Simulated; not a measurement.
# CsBH2: one candidate of a structure search

Aim: relax a trial structure of CsBH2 and see where it ends.

Program: an electronic-structure code. Level of theory: DFT PBE, scalar-relativistic, plane waves, PAW. These are calculated values, not measurements.

## Step 1: The starting structure

Symmetry: P-6m2, No. 187, hexagonal system. The conventional cell has a = 2.364 Å, b = 2.364 Å, c = 8.913 Å, α = 90.00°, β = 90.00°, γ = 120.00°. Cs (site symmetry -6m2) has 6 Cs at 2.36 Å as nearest neighbours. B (site symmetry -6m2) has 6 H at 1.78 Å as nearest neighbours. Around H (site symmetry 3m) lie 3 B at 1.78 Å.

As a file:

```
CELL_PARAMETERS angstrom
2.36362 0.00000 0.00000
-1.18181 2.04696 0.00000
0.00000 0.00000 8.91301
ATOMIC_POSITIONS crystal
Cs 0.00000 0.00000 0.50000
B 0.66667 0.33333 0.00000
H 0.00000 0.00000 0.87227
H 0.00000 0.00000 0.12773
```

A structure generator made this guess: close-packed anion layers stacked AA|A, with sites between them filled layer by layer (P-6m2, No. 187). Its size is a rough estimate.

## Step 2: The guess as it stands, on a coarse mesh

File input.yaml:

```yaml
crystal:
  lattice:
    - [2.36362177, 0.0, 0.0]
    - [-1.18181088, 2.0469565, 0.0]
    - [0.0, 0.0, 8.91301332]
  atoms:
    - { symbol: Cs, position: [0.0, 0.0, 0.5] }
    - { symbol: B, position: [0.66666667, 0.33333333, 0.0] }
    - { symbol: H, position: [0.0, 0.0, 0.8722715] }
    - { symbol: H, position: [0.0, 0.0, 0.1277285] }
basis:
  ecutwfc: 420
kpoints:
  mp_grid: { grid: [9, 9, 2] }
hamiltonian:
  xc: pbe
scf:
  occupations: { method: gaussian, width: 0.1 }
  lower_state_search: "off"
output:
  forces: true
  stress: true
  eigenvalues: true
```

Run with:

```
$ dft run input.yaml --threads 1 --pin off --max-ram 2048MiB --backend cpu --events-out ev --progress --plain --runs-dir out
```

The log of the run, cut to the lines that bear on the results:

```text
[...]
SCF converged after 24 iterations
Free energy (F): -5841.013729 eV
[...]
E sigma→0 (E₀):  -5841.005245 eV
Entropy (-TS):   -0.016970 eV (-4.242 meV/atom)
Fermi energy:    10.304640 eV
[...]
--- Forces (eV/Å), atoms counted from 1 ---
  atom   1  Cs     0.00000000    -0.00000000     0.00000000
  atom   2  B     -0.00000000    -0.00000000     0.00000000
  atom   3  H     -0.00000000     0.00000000     1.33742294
  atom   4  H      0.00000000     0.00000000    -1.33742294
[...]
--- Stress (GPa, compression-positive) ---
      142.215861       0.000000       0.000000
       -0.000000     142.215861       0.000000
        0.000000       0.000000     -13.595012
  P = ⅓ Tr σ = 90.2789 GPa (902.789 kbar)
--- Band table (eV; the first three rows and the last of 24) ---
  k-point 0: bands = ["-21.4478", "-5.5330", "-2.9287", "2.2222", "7.7377", "12.0980", "12.0980", "13.0629", "13.0774", "13.4520", "18.9527"]
[...]
```

Wall time 10 s (1 thread of Arm Neoverse V2, shared host); peak memory 0.3 GiB.

Read-out: pressure 90.3 GPa, largest force 1.34 eV/Å, gap on this mesh none (metal). A cheap, loose relaxation comes first.

## Step 3: A loose first relaxation

input.yaml, as its differences from that of step 2:

```diff
@@ -23 +23,6 @@
   eigenvalues: true
+relax:
+  adjacent_minimum: "off"
+  f_tol: 0.04
+  max_steps: 70
+  cell: { stress_tol: 0.4 }
```

Run with:

```
$ dft run input.yaml --threads 1 --pin off --max-ram 2048MiB --backend cpu --events-out ev --progress --plain --runs-dir out
```

The log of the run:

```text
Warning: RAYON_NUM_THREADS=1 ignored (pool sized by the plan → 1); use --threads N
Engine: dft, aarch64-unknown-linux-gnu
Pseudopotentials: kind: paw
Pseudopotential: Cs, paw, valence charge 9, recommended cutoff 420 eV (normal), Cs.paw
Pseudopotential: B, paw, valence charge 3, recommended cutoff 420 eV (normal), B.paw
Pseudopotential: H, paw, valence charge 1, recommended cutoff 420 eV (normal), H.paw
Functional definition: PBE
  parameter kappa = 0.804
  parameter beta = 0.06672455060314922
  exchange = pbe_x(kappa = kappa, mu = beta*pi^2/3)
  correlation = pbe_c(beta = beta)
Crystal: 4 atoms, lattice volume = 43.123 Å³
Basis set: ecut = 420 eV, 821 PW (Γ), exchange–correlation on 32×32×120 points (8 copies of the dense FFT grid, shifted against one another)
Bands: 11, of which v1, the nominal top of the filled ones, is band 7 counted from 1 (6 counted from 0)
Symmetry: 12 space group operations
Space group: P-6m2 (ITA 187), of the structure as read, at distance tolerance 3.5e-5 Å
k-points: 24 of 162 (time reversal used)
Non-local potential: Cs, projectors of the file, l = 0: 3, l = 1: 2, l = 2: 2, l = 3: 2
Non-local potential: B, projectors of the file, l = 0: 2, l = 1: 2, l = 2: 1
Non-local potential: H, projectors of the file, l = 0: 2, l = 1: 1
PAW form: soft (Blöchl's): semilocal exchange-correlation on the pseudo side does not see the compensation charge
PAW one-centre angular grid: Cs, 194 points (default); XC on 64 Gauss nodes
PAW one-centre angular grid: B, 110 points (default); XC on 64 Gauss nodes
PAW one-centre angular grid: H, 110 points (default); XC on 64 Gauss nodes
Initial density: superposition of atomic densities (neutral atoms: chi_scale 0, normalization atom), corrected by the library's trained network
Initial wavefunctions: pseudopotential atomic-orbital guess
Functional: x = pbe(κ = 0.804, μ = 0.2195149727645171), c = pbe(β = 0.06672455060314922)
SCF iter   1: F=—  HF=-14612.613983 eV  |F-HF|=—  |Δ(HF+E_count)|=         —  Δρ=1.58e0  dr2=1.01e4  ethr=1.77e-3  ⟨swp⟩=71.5  Hψ=18150  notcnv=0  defer=42
preconditioner: auto → LDOS  [metal: Δε(μ)=0.036 eV  Ē_g=10.408 eV  σ=0.100 eV  W_gap=0.20  n_scr=6 (ndim 8)  ℏωp=19.3 eV  f_vac=0.318  D(μ)=5.01/eV (n_scr^D=66)  β→1.0]
SCF iter   2: F=—  HF=-9211.171190 eV  |F-HF|=—  |Δ(HF+E_count)|=    5.40e3  Δρ=1.24e0  dr2=6.35e3  ethr=1.77e-3  ⟨swp⟩=35.8  Hψ=11490  notcnv=9  defer=79
SCF iter   3: F=—  HF=-6583.505699 eV  |F-HF|=—  |Δ(HF+E_count)|=    2.63e3  Δρ=6.40e-1  dr2=1.60e3  ethr=1.77e-3  ⟨swp⟩=19.5  Hψ=6658  notcnv=0  defer=21
SCF iter   4: F=—  HF=-5869.974662 eV  |F-HF|=—  |Δ(HF+E_count)|=    7.14e2  Δρ=2.93e-1  dr2=1.04e2  ethr=1.77e-3  ⟨swp⟩=13.5  Hψ=3491  notcnv=0  defer=8
SCF iter   5: F=—  HF=-5904.831544 eV  |F-HF|=—  |Δ(HF+E_count)|=    3.49e1  Δρ=3.34e-1  dr2=7.21e2  ethr=1.77e-3  ⟨swp⟩=13.0  Hψ=2801  notcnv=0  defer=16  recentre
SCF iter   6: F=—  HF=-6998.743932 eV  |F-HF|=—  |Δ(HF+E_count)|=    1.09e3  Δρ=7.64e-1  dr2=3.71e3  ethr=1.77e-3  ⟨swp⟩=25.5  Hψ=6699  notcnv=1  defer=97
SCF iter   7: F=—  HF=-6187.694626 eV  |F-HF|=—  |Δ(HF+E_count)|=    8.11e2  Δρ=6.48e-1  dr2=2.64e3  ethr=1.77e-3  ⟨swp⟩=12.7  Hψ=2642  notcnv=0  defer=44
SCF iter   8: F=—  HF=-5948.256519 eV  |F-HF|=—  |Δ(HF+E_count)|=    2.39e2  Δρ=3.76e-1  dr2=8.29e2  ethr=1.77e-3  ⟨swp⟩=19.2  Hψ=5712  notcnv=0  defer=10
SCF iter   9: F=—  HF=-5854.277203 eV  |F-HF|=—  |Δ(HF+E_count)|=    9.40e1  Δρ=1.67e-1  dr2=1.49e2  ethr=1.77e-3  ⟨swp⟩=11.2  Hψ=2628  notcnv=0  defer=14
SCF iter  10: F=—  HF=-5842.400663 eV  |F-HF|=—  |Δ(HF+E_count)|=    1.19e1  Δρ=6.79e-2  dr2=5.31e0  ethr=1.77e-3  ⟨swp⟩=9.9  Hψ=2156  notcnv=0  defer=6
SCF iter  11: F=—  HF=-5843.458776 eV  |F-HF|=—  |Δ(HF+E_count)|=    1.06e0  Δρ=8.19e-2  dr2=2.70e1  ethr=1.77e-3  ⟨swp⟩=8.0  Hψ=1227  notcnv=0  defer=8  recentre
SCF iter  12: F=—  HF=-5841.463843 eV  |F-HF|=—  |Δ(HF+E_count)|=    1.99e0  Δρ=4.02e-2  dr2=1.45e0  ethr=1.77e-3  ⟨swp⟩=6.4  Hψ=969  notcnv=0  defer=3
SCF iter  13: F=—  HF=-5841.491971 eV  |F-HF|=—  |Δ(HF+E_count)|=   2.81e-2  Δρ=3.59e-2  dr2=6.49e0  ethr=1.77e-3  ⟨swp⟩=5.5  Hψ=875  notcnv=0  defer=8  recentre
SCF iter  14: F=—  HF=-5841.174259 eV  |F-HF|=—  |Δ(HF+E_count)|=   3.18e-1  Δρ=2.28e-2  dr2=6.29e-1  ethr=1.77e-3  ⟨swp⟩=4.9  Hψ=791  notcnv=0  defer=6
SCF iter  15: F=—  HF=-5841.019451 eV  |F-HF|=—  |Δ(HF+E_count)|=   1.55e-1  Δρ=5.58e-3  dr2=2.65e-2  ethr=1.77e-3  ⟨swp⟩=3.6  Hψ=685  notcnv=0  defer=4
SCF iter  16: F=—  HF=-5841.013972 eV  |F-HF|=—  |Δ(HF+E_count)|=   5.48e-3  Δρ=2.25e-3  dr2=5.72e-3  ethr=1.89e-4  ⟨swp⟩=3.0  Hψ=524  notcnv=0  defer=3
SCF iter  17: F=—  HF=-5841.014002 eV  |F-HF|=—  |Δ(HF+E_count)|=   3.01e-5  Δρ=1.54e-3  dr2=6.95e-3  ethr=4.08e-5  ⟨swp⟩=1.1  Hψ=264  notcnv=0  defer=4
SCF iter  18: F=—  HF=-5841.013771 eV  |F-HF|=—  |Δ(HF+E_count)|=   2.32e-4  Δρ=6.35e-4  dr2=5.44e-4  ethr=4.08e-5  ⟨swp⟩=1.1  Hψ=264  notcnv=0  defer=3
SCF iter  19: F=—  HF=-5841.013750 eV  |F-HF|=—  |Δ(HF+E_count)|=   2.06e-5  Δρ=3.72e-4  dr2=3.44e-4  ethr=3.89e-6  ⟨swp⟩=1.3  Hψ=269  notcnv=0  defer=3
SCF iter  20: F=—  HF=-5841.013736 eV  |F-HF|=—  |Δ(HF+E_count)|=   1.40e-5  Δρ=1.33e-4  dr2=1.21e-5  ethr=2.46e-6  ⟨swp⟩=1.2  Hψ=271  notcnv=0  defer=3
SCF iter  21: F=—  HF=-5841.013730 eV  |F-HF|=—  |Δ(HF+E_count)|=   6.28e-6  Δρ=5.67e-5  dr2=1.24e-5  ethr=8.61e-8  ⟨swp⟩=2.4  Hψ=401  notcnv=0  defer=3
SCF iter  22: F=-5841.013729 eV  HF=-5841.013729 eV  |F-HF|=8.41e-8  |Δ(HF+E_count)|=   5.07e-7  Δρ=8.86e-6  dr2=9.93e-8  ethr=7.14e-10  ⟨swp⟩=9.0  Hψ=2402  notcnv=0
SCF 1 converged in 22 iterations: F = -5841.013729 eV  dr2 = 9.93e-8
relax step   1: F+E_penalty+E_count = -5841.01372931 eV  Δ(F+E_penalty+E_count) = +0.000e0 eV  max|allowed force component| = 1.337e0 eV/Å  Δτ_max = 0.0000 Å  P = +90.282 GPa  Ω = 43.123 Å³  (22 SCF iters, dr2 threshold 1.00e-7 eV, accepted)
[... from here on, the SCF cycles and remarks between the steps are left out ...]
relax step   2: F+E_penalty+E_count = -5844.46034898 eV  Δ(F+E_penalty+E_count) = -3.447e0 eV  max|allowed force component| = 1.143e0 eV/Å  Δτ_max = 0.0270 Å  P = +65.181 GPa  Ω = 47.168 Å³  energy of the carried Pulay correction = -3.138e-3 eV  (12 SCF iters, dr2 threshold 4.00e-7 eV, accepted)
relax step   3: F+E_penalty+E_count = -5846.91254539 eV  Δ(F+E_penalty+E_count) = -2.452e0 eV  max|allowed force component| = 9.526e-1 eV/Å  Δτ_max = 0.0276 Å  P = +41.793 GPa  Ω = 51.180 Å³  energy of the carried Pulay correction = -5.987e-3 eV  (13 SCF iters, dr2 threshold 4.00e-7 eV, accepted)
relax step   4: F+E_penalty+E_count = -5848.69311295 eV  Δ(F+E_penalty+E_count) = -1.781e0 eV  max|allowed force component| = 6.586e-1 eV/Å  Δτ_max = 0.0395 Å  P = +27.323 GPa  Ω = 54.795 Å³  energy of the carried Pulay correction = -8.356e-3 eV  (11 SCF iters, dr2 threshold 4.00e-7 eV, accepted)
relax step   5: F+E_penalty+E_count = -5849.87586605 eV  Δ(F+E_penalty+E_count) = -1.183e0 eV  max|allowed force component| = 3.022e-1 eV/Å  Δτ_max = 0.0277 Å  P = +15.828 GPa  Ω = 58.218 Å³  energy of the carried Pulay correction = -1.045e-2 eV  (12 SCF iters, dr2 threshold 4.00e-7 eV, accepted)
relax step   6: F+E_penalty+E_count = -5850.71074745 eV  Δ(F+E_penalty+E_count) = -8.349e-1 eV  max|allowed force component| = 2.309e-1 eV/Å  Δτ_max = 0.0054 Å  P = +9.130 GPa  Ω = 60.318 Å³  energy of the carried Pulay correction = -1.166e-2 eV  (11 SCF iters, dr2 threshold 4.00e-7 eV, accepted)
relax step   7: F+E_penalty+E_count = -5851.28631019 eV  Δ(F+E_penalty+E_count) = -5.756e-1 eV  max|allowed force component| = 1.100e-1 eV/Å  Δτ_max = 0.0134 Å  P = +5.477 GPa  Ω = 60.676 Å³  energy of the carried Pulay correction = -1.186e-2 eV  (9 SCF iters, dr2 threshold 4.00e-7 eV, accepted)
relax step   8: F+E_penalty+E_count = -5851.69161457 eV  Δ(F+E_penalty+E_count) = -4.053e-1 eV  max|allowed force component| = 1.790e-1 eV/Å  Δτ_max = 0.0014 Å  P = +2.705 GPa  Ω = 59.905 Å³  energy of the carried Pulay correction = -1.143e-2 eV  (10 SCF iters, dr2 threshold 4.00e-7 eV, accepted)
relax step   9: F+E_penalty+E_count = -5851.94893973 eV  Δ(F+E_penalty+E_count) = -2.573e-1 eV  max|allowed force component| = 1.946e-1 eV/Å  Δτ_max = 0.0241 Å  P = +1.635 GPa  Ω = 58.083 Å³  energy of the carried Pulay correction = -1.037e-2 eV  (9 SCF iters, dr2 threshold 4.00e-7 eV, accepted)
relax step  10: F+E_penalty+E_count = -5852.12586302 eV  Δ(F+E_penalty+E_count) = -1.769e-1 eV  max|allowed force component| = 4.122e-1 eV/Å  Δτ_max = 0.0669 Å  P = +2.173 GPa  Ω = 56.070 Å³  energy of the carried Pulay correction = -9.151e-3 eV  (8 SCF iters, dr2 threshold 4.00e-7 eV, accepted)
relax step  11: F+E_penalty+E_count = -5852.38818439 eV  Δ(F+E_penalty+E_count) = -2.623e-1 eV  max|allowed force component| = 5.327e-1 eV/Å  Δτ_max = 0.1954 Å  P = +4.196 GPa  Ω = 55.283 Å³  energy of the carried Pulay correction = -8.663e-3 eV  (6 SCF iters, dr2 threshold 4.00e-7 eV, accepted)
relax step  12: F+E_penalty+E_count = -5852.21509600 eV  Δ(F+E_penalty+E_count) = +1.731e-1 eV  max|allowed force component| = 4.166e0 eV/Å  Δτ_max = 0.1929 Å  P = +8.573 GPa  Ω = 57.472 Å³  energy of the carried Pulay correction = -1.000e-2 eV  (7 SCF iters, dr2 threshold 4.00e-7 eV, rejected (line search))
relax step  13: F+E_penalty+E_count = -5852.46393675 eV  Δ(F+E_penalty+E_count) = -7.575e-2 eV  max|allowed force component| = 2.707e-1 eV/Å  Δτ_max = 0.0473 Å  P = +1.997 GPa  Ω = 58.845 Å³  energy of the carried Pulay correction = -1.081e-2 eV  (8 SCF iters, accepted)
relax step  14: F+E_penalty+E_count = -5852.51104978 eV  Δ(F+E_penalty+E_count) = -4.711e-2 eV  max|allowed force component| = 5.774e-1 eV/Å  Δτ_max = 0.0083 Å  P = +2.018 GPa  Ω = 60.622 Å³  energy of the carried Pulay correction = -1.183e-2 eV  (6 SCF iters, dr2 threshold 4.00e-7 eV, accepted)
relax step  15: F+E_penalty+E_count = -5852.59443263 eV  Δ(F+E_penalty+E_count) = -8.338e-2 eV  max|allowed force component| = 9.038e-2 eV/Å  Δτ_max = 0.0600 Å  P = +1.489 GPa  Ω = 64.130 Å³  energy of the carried Pulay correction = -1.375e-2 eV  (6 SCF iters, dr2 threshold 4.00e-7 eV, accepted)
relax step  16: F+E_penalty+E_count = -5852.61158185 eV  Δ(F+E_penalty+E_count) = -1.715e-2 eV  max|allowed force component| = 2.740e-1 eV/Å  Δτ_max = 0.0045 Å  P = +0.258 GPa  Ω = 66.977 Å³  energy of the carried Pulay correction = -1.522e-2 eV  (6 SCF iters, dr2 threshold 4.00e-7 eV, accepted)
relax step  17: F+E_penalty+E_count = -5852.61950801 eV  Δ(F+E_penalty+E_count) = -7.926e-3 eV  max|allowed force component| = 4.830e-2 eV/Å  Δτ_max = 0.0078 Å  P = +0.188 GPa  Ω = 66.770 Å³  energy of the carried Pulay correction = -1.511e-2 eV  (5 SCF iters, dr2 threshold 4.00e-7 eV, accepted)
relax step  18: F+E_penalty+E_count = -5852.61988313 eV  Δ(F+E_penalty+E_count) = -3.751e-4 eV  max|allowed force component| = 2.044e-2 eV/Å  Δτ_max = 0.0055 Å  P = +0.019 GPa  Ω = 67.356 Å³  energy of the carried Pulay correction = -1.541e-2 eV  (4 SCF iters, dr2 threshold 1.46e-7 eV, accepted)
relax step  19: F+E_penalty+E_count = -5853.06927342 eV  Δ(F+E_penalty+E_count) = -4.494e-1 eV  max|allowed force component| = 3.088e-1 eV/Å  Δτ_max = 0.0000 Å  P = +2.625 GPa  Ω = 67.356 Å³  stress off target by 4.26e0 GPa  SCF on the basis re-selected at this cell (its energy is not comparable with the rows above)  (7 SCF iters)
relax step  20: F+E_penalty+E_count = -5853.16643466 eV  Δ(F+E_penalty+E_count) = -9.716e-2 eV  max|allowed force component| = 2.254e-1 eV/Å  Δτ_max = 0.0124 Å  P = +1.620 GPa  Ω = 71.923 Å³  energy of the carried Pulay correction = -2.840e-3 eV  (6 SCF iters, dr2 threshold 4.00e-7 eV, accepted)
relax step  21: F+E_penalty+E_count = -5853.22377277 eV  Δ(F+E_penalty+E_count) = -5.734e-2 eV  max|allowed force component| = 1.580e-1 eV/Å  Δτ_max = 0.0106 Å  P = +0.911 GPa  Ω = 76.814 Å³  energy of the carried Pulay correction = -6.819e-3 eV  (6 SCF iters, dr2 threshold 4.00e-7 eV, accepted)
relax step  22: F+E_penalty+E_count = -5853.25358418 eV  Δ(F+E_penalty+E_count) = -2.981e-2 eV  max|allowed force component| = 5.520e-2 eV/Å  Δτ_max = 0.0095 Å  P = +0.459 GPa  Ω = 81.731 Å³  energy of the carried Pulay correction = -1.186e-2 eV  (5 SCF iters, dr2 threshold 4.00e-7 eV, accepted)
relax step  23: F+E_penalty+E_count = -5853.26293132 eV  Δ(F+E_penalty+E_count) = -9.347e-3 eV  max|allowed force component| = 2.586e-2 eV/Å  Δτ_max = 0.0067 Å  P = +0.100 GPa  Ω = 86.560 Å³  energy of the carried Pulay correction = -1.684e-2 eV  (5 SCF iters, dr2 threshold 4.00e-7 eV, accepted)
relax step  24: F+E_penalty+E_count = -5853.26277397 eV  Δ(F+E_penalty+E_count) = +1.573e-4 eV  max|allowed force component| = 3.454e-2 eV/Å  Δτ_max = 0.0012 Å  P = -0.029 GPa  Ω = 88.162 Å³  energy of the carried Pulay correction = -1.838e-2 eV  (6 SCF iters, accepted)
relax step  25: F+E_penalty+E_count = -5853.28747976 eV  Δ(F+E_penalty+E_count) = -2.471e-2 eV  max|allowed force component| = 5.944e-2 eV/Å  Δτ_max = 0.0000 Å  P = +0.074 GPa  Ω = 88.162 Å³  stress off target by 2.03e-1 GPa  SCF on the basis re-selected at this cell (its energy is not comparable with the rows above)  (6 SCF iters)
relax step  26: F+E_penalty+E_count = -5853.28734772 eV  Δ(F+E_penalty+E_count) = +1.320e-4 eV  max|allowed force component| = 1.051e-1 eV/Å  Δτ_max = 0.0043 Å  P = +0.152 GPa  Ω = 88.162 Å³  (4 SCF iters, dr2 threshold 2.21e-7 eV, rejected (line search))
relax step  27: F+E_penalty+E_count = -5853.28754402 eV  Δ(F+E_penalty+E_count) = -6.425e-5 eV  max|allowed force component| = 7.095e-3 eV/Å  Δτ_max = 0.0018 Å  P = +0.106 GPa  Ω = 88.162 Å³  (6 SCF iters, accepted)
relax step  28: F+E_penalty+E_count = -5853.28905562 eV  Δ(F+E_penalty+E_count) = -1.512e-3 eV  max|allowed force component| = 5.166e-3 eV/Å  Δτ_max = 0.0000 Å  P = +0.034 GPa  Ω = 90.181 Å³  energy of the carried Pulay correction = -7.568e-4 eV  (6 SCF iters, accepted)
relax step  29: F+E_penalty+E_count = -5853.28980639 eV  Δ(F+E_penalty+E_count) = -7.508e-4 eV  max|allowed force component| = 4.087e-3 eV/Å  Δτ_max = 0.0000 Å  P = +0.032 GPa  Ω = 90.181 Å³  stress off target by 6.99e-2 GPa  SCF on the basis re-selected at this cell (its energy is not comparable with the rows above)  (4 SCF iters)
basis re-selected at this cell: Δ(F+E_penalty+E_count) = -7.508e-4 eV, ΔP = -0.002 GPa vs the last step (what re-selecting the basis moved, of the pressure what is left beyond the Pulay correction that the steps carried, after the strain that the cell walked since its last selection, with what the two solves' SCF thresholds leave and, on support functions, any second-order correction that the steps lacked; it is no measure of the basis error at this ecutwfc). This SCF's stress stands 6.99e-2 GPa from its target on what of the cell is left free (relax.cell.stress_tol is 4.00e-1 GPa) and its largest allowed force component is 4.09e-3 eV/Å (relax.f_tol is 4.00e-2 eV/Å): within both
SCF converged after 4 iterations
Free energy (F): -5853.289806 eV
Harris-Foulkes:  -5853.289806 eV  (|F-HF|=2.28e-8)
Internal energy: -5853.259131 eV  (E = F + TS)
E sigma→0 (E₀):  -5853.274469 eV
Entropy (-TS):   -0.030675 eV (-7.669 meV/atom)
Fermi energy:    3.872741 eV
--- Per-component energies (eV) ---
  E_band       = -77.583419
  E_kinetic    = 203.433379
  E_local      = -335.415192  (includes V_loc(G=0)·N_el)
  E_nonlocal   = 49.445839
  E_hartree    = 105.104686
  E_xc         = -219.124780
  E_vxc        = -180.774966  (∫ρ·V_xc dr)
  E_paw        = -5146.091897  (= ΣΔE_a)
  E_vpaw       = -24.479436  (= ΣTr[D̂ρ^β])
  E_aug_tail   = -0.002432  (compensation charges beyond the density's cutoff)
  E_ewald      = -510.608733
  E_smearing   = -0.030675  (= −TS)
  E_closure    = -0.000000  (closes the sum)
  Σ components = -5853.289806   (vs F -5853.289806, Δ=0.00e0)
--- Forces (eV/Å), atoms counted from 1 ---
  atom   1  Cs     0.00000000    -0.00000000     0.00000000
  atom   2  B      0.00000000    -0.00000000     0.00000000
  atom   3  H      0.00000000    -0.00000000    -0.00408670
  atom   4  H      0.00000000    -0.00000000     0.00408670
  max |Σ_I F_I| component: 3.31e-16 eV/Å
--- Stress (GPa, compression-positive) ---
        0.069911      -0.000000       0.000000
       -0.000000       0.069911      -0.000000
        0.000000      -0.000000      -0.043237
  P = ⅓ Tr σ = 0.0322 GPa (0.322 kbar)
--- Band table (eV; the first three rows and the last of 24) ---
  k-point 0: bands = ["-19.3074", "-6.1783", "-5.6065", "-5.6065", "-5.0875", "0.6150", "3.8745", "4.6508", "5.3436", "5.3436", "7.9655"]
  k-point 1: bands = ["-19.3054", "-6.7643", "-5.6048", "-5.6048", "-4.0906", "0.7063", "2.4050", "5.2182", "5.3559", "5.3559", "7.7592"]
  k-point 2: bands = ["-19.2920", "-6.1521", "-5.7672", "-5.6387", "-5.0061", "0.4582", "3.8648", "4.7953", "5.2743", "5.4668", "7.5723"]
  k-point 23: bands = ["-19.1530", "-6.4221", "-6.4155", "-6.3105", "-3.4422", "-1.1483", "3.0675", "4.3433", "6.1691", "6.4177", "7.0542"]
--- Relaxed structure (26 steps of the walk, 24 accepted, 3 SCFs on fresh bases) ---
  F+E_penalty+E_count = -5853.28980639 eV   max|allowed force component| = 4.087e-3 eV/Å   (the final SCF, on the basis selected at the relaxed cell)
  cell:  # Å, volume = 90.1809 Å³
    - [4.132761478322709, -5.047446800268441e-9, 0.0]
    - [-2.0663807347901377, 3.5790764305329215, 0.0]
    - [0.0, 0.0, 6.096820490138232]
  atoms:
    - { symbol: Cs, position: [-6.476300983873247e-17, 2.775557571902652e-17, 0.49999999999999994] }
    - { symbol: B, position: [0.6666666666666665, 0.3333333333333333, 1.33711833921819e-19] }
    - { symbol: H, position: [-6.476300983873249e-17, 2.77555757190265e-17, 0.9368123152679361] }
    - { symbol: H, position: [-6.476300983873249e-17, 2.77555757190265e-17, 0.0631876847320642] }
```

Run time: 68 s. Hardware: 1 thread of Arm Neoverse V2, shared host; peak memory 0.37 GiB.

Step by step:

| step | E - E(step 1) (eV/cell) | largest force component (eV/Å) | pressure (GPa) | volume (Å³) |
| --- | --- | --- | --- | --- |
| 1 | 0.0000 | 1.3375 | 90.28 | 43.12 |
| 2 | -3.4466 | 1.1434 | 65.18 | 47.17 |
| 3 | -5.8988 | 0.9526 | 41.79 | 51.18 |
| 4 | -7.6794 | 0.6586 | 27.32 | 54.79 |
| 5 | -8.8621 | 0.3022 | 15.83 | 58.22 |
| 6 | -9.6970 | 0.2309 | 9.13 | 60.32 |
| 7 | -10.2726 | 0.1100 | 5.48 | 60.68 |
| 8 | -10.6779 | 0.1790 | 2.70 | 59.91 |
| 9 | -10.9352 | 0.1946 | 1.63 | 58.08 |
| 10 | -11.1121 | 0.4122 | 2.17 | 56.07 |
| 11 | -11.3745 | 0.5327 | 4.20 | 55.28 |
| 12 | -11.2014 | 4.1662 | 8.57 | 57.47 |
| 13 | -11.4502 | 0.2707 | 2.00 | 58.84 |
| 14 | -11.4973 | 0.5774 | 2.02 | 60.62 |
| 15 | -11.5807 | 0.0904 | 1.49 | 64.13 |
| 16 | -11.5979 | 0.2740 | 0.26 | 66.98 |
| 17 | -11.6058 | 0.0483 | 0.19 | 66.77 |
| 18 | -11.6062 | 0.0204 | 0.02 | 67.36 |
| 19 | -12.0555 | 0.3088 | 2.62 | 67.36 |
| 20 | -12.1527 | 0.2254 | 1.62 | 71.92 |
| 21 | -12.2100 | 0.1580 | 0.91 | 76.81 |
| 22 | -12.2399 | 0.0552 | 0.46 | 81.73 |
| 23 | -12.2492 | 0.0259 | 0.10 | 86.56 |
| 24 | -12.2490 | 0.0345 | -0.03 | 88.16 |
| 25 | -12.2738 | 0.0594 | 0.07 | 88.16 |
| 26 | -12.2736 | 0.1051 | 0.15 | 88.16 |
| 27 | -12.2738 | 0.0071 | 0.11 | 88.16 |
| 28 | -12.2753 | 0.0052 | 0.03 | 90.18 |
| 29 | -12.2761 | 0.0041 | 0.03 | 90.18 |

Step 1 is the start. Steps 19, 25, 29 each repeat the geometry before them on a plane-wave basis chosen anew, so the energy can jump there without any move. Steps 12, 26 were tried and not accepted.

|  | before | after | change |
| --- | --- | --- | --- |
| a (Å) | 2.364 | 4.133 | +74.8 % |
| b (Å) | 2.364 | 4.133 | +74.8 % |
| c (Å) | 8.913 | 6.097 | -31.6 % |
| volume (Å³/atom) | 10.78 | 22.55 | +109.1 % |
| shortest distance (Å) | 1.777 | 0.770 | -56.6 % |
| space group (0.01 Å) | P-6m2 | P-6m2 | same |

The run keeps the 12 symmetry operations of the start, so it could not have lowered the symmetry.

(Continued in part 2 of 2.)
